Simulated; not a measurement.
# TiH2: the cost of one run

Program: an electronic-structure code. Level of theory: DFT PBEsol, scalar-relativistic, plane waves, PAW. These are calculated values, not measurements.

**1. Starting point**

Symmetry: I4/mmm, No. 139, tetragonal system. Conventional cell: a = 3.464 Å, b = 3.464 Å, c = 4.238 Å, α = 90.00°, β = 90.00°, γ = 90.00°. Hf (site symmetry 4/mmm) has 8 H at 2.03 Å in its first shell of neighbours. Around H (site symmetry -4m2) lie 4 Hf at 2.03 Å.

As a file:

```
CELL_PARAMETERS angstrom
-1.73213 1.73213 2.11884
1.73213 -1.73213 2.11884
1.73213 1.73213 -2.11884
ATOMIC_POSITIONS crystal
Hf 0.00000 0.00000 0.00000
H 0.75000 0.25000 0.50000
H 0.25000 0.75000 0.50000
```

It is the result of an earlier relaxation at this level (volume 8.48 Å³/atom; gap on the mesh: none (metal)).

**2. Swap Hf → Ti**

TiH2 starts from the relaxed positions of HfH2, with all lengths scaled by 0.961, a guess from tabulated radii.

**3. A first look at the start (TiH2)**

Input file input.yaml:

```yaml
crystal:
  lattice:
    - [-1.665187398, 1.665187398, 2.0369426047]
    - [1.665187398, -1.665187398, 2.0369426047]
    - [1.665187398, 1.665187398, -2.0369426047]
  atoms:
    - { symbol: Ti, position: [0.0, 0.0, 0.0] }
    - { symbol: H, position: [0.75, 0.25, 0.5] }
    - { symbol: H, position: [0.25, 0.75, 0.5] }
basis:
  ecutwfc: 420
kpoints:
  mp_grid: { grid: [8, 8, 8] }
hamiltonian:
  xc: pbesol
scf:
  occupations: { method: gaussian, width: 0.1 }
output:
  forces: true
  stress: true
  eigenvalues: true
```

The run is started by

```sh
dft run input.yaml --threads 1 --pin off --max-ram 2560MiB --backend cpu --events-out ev --progress --plain --runs-dir out
```

Q: Estimate wall time and peak memory on 1 thread of Arm Neoverse V1, shared host.

About 1.2 s, with a peak of 0.28 GiB.
